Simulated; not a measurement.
# Ge5Mo: what a guessed cell relaxes into, part 3 of 3

Aim: relax a trial structure of Ge5Mo and see where it ends.

DFT PBE, scalar-relativistic, plane waves, PAW.

## Step 8: Outcome

What follows sums up all 3 parts. Changes of volume or cell count from the first structure of part 1.

```
                              quantity                                                                       value
symmetry at the end (tolerance 0.05 Å)                                                space group P6/mmm (No. 191)
                     conventional cell  a = 5.164 Å, b = 5.164 Å, c = 5.089 Å, α = 90.00°, β = 90.00°, γ = 120.00°
                                volume                                                               19.59 Å³/atom
              energy over the elements                                                               +0.78 eV/atom
                       gap on the mesh                                                                none (metal)
                          total moment                                                                1.83 μB/cell
```

The space group P6/mmm (No. 191) is kept, and the volume per atom grows by 7.2 % from the first guess. With a positive formation energy it can't be a ground state. No finished test with a distortion of lower symmetry is shown, so the end may be a saddle point. Other magnetic orders were not searched.

Timing: 5 of the runs behind this (inputs of 6 atoms) needed 9.9 s to 12 min of wall time each (median 91 s), on one thread of Intel Xeon at 2.5 GHz (Skylake/Cascade Lake). Among them: PBE single point (2 runs), 9.9 to 46 s each; PBE cell relaxation (2 runs), 91 s to 12 min each. Each time covers all that its run computed. The hosts were shared with other jobs. The program was a development build.
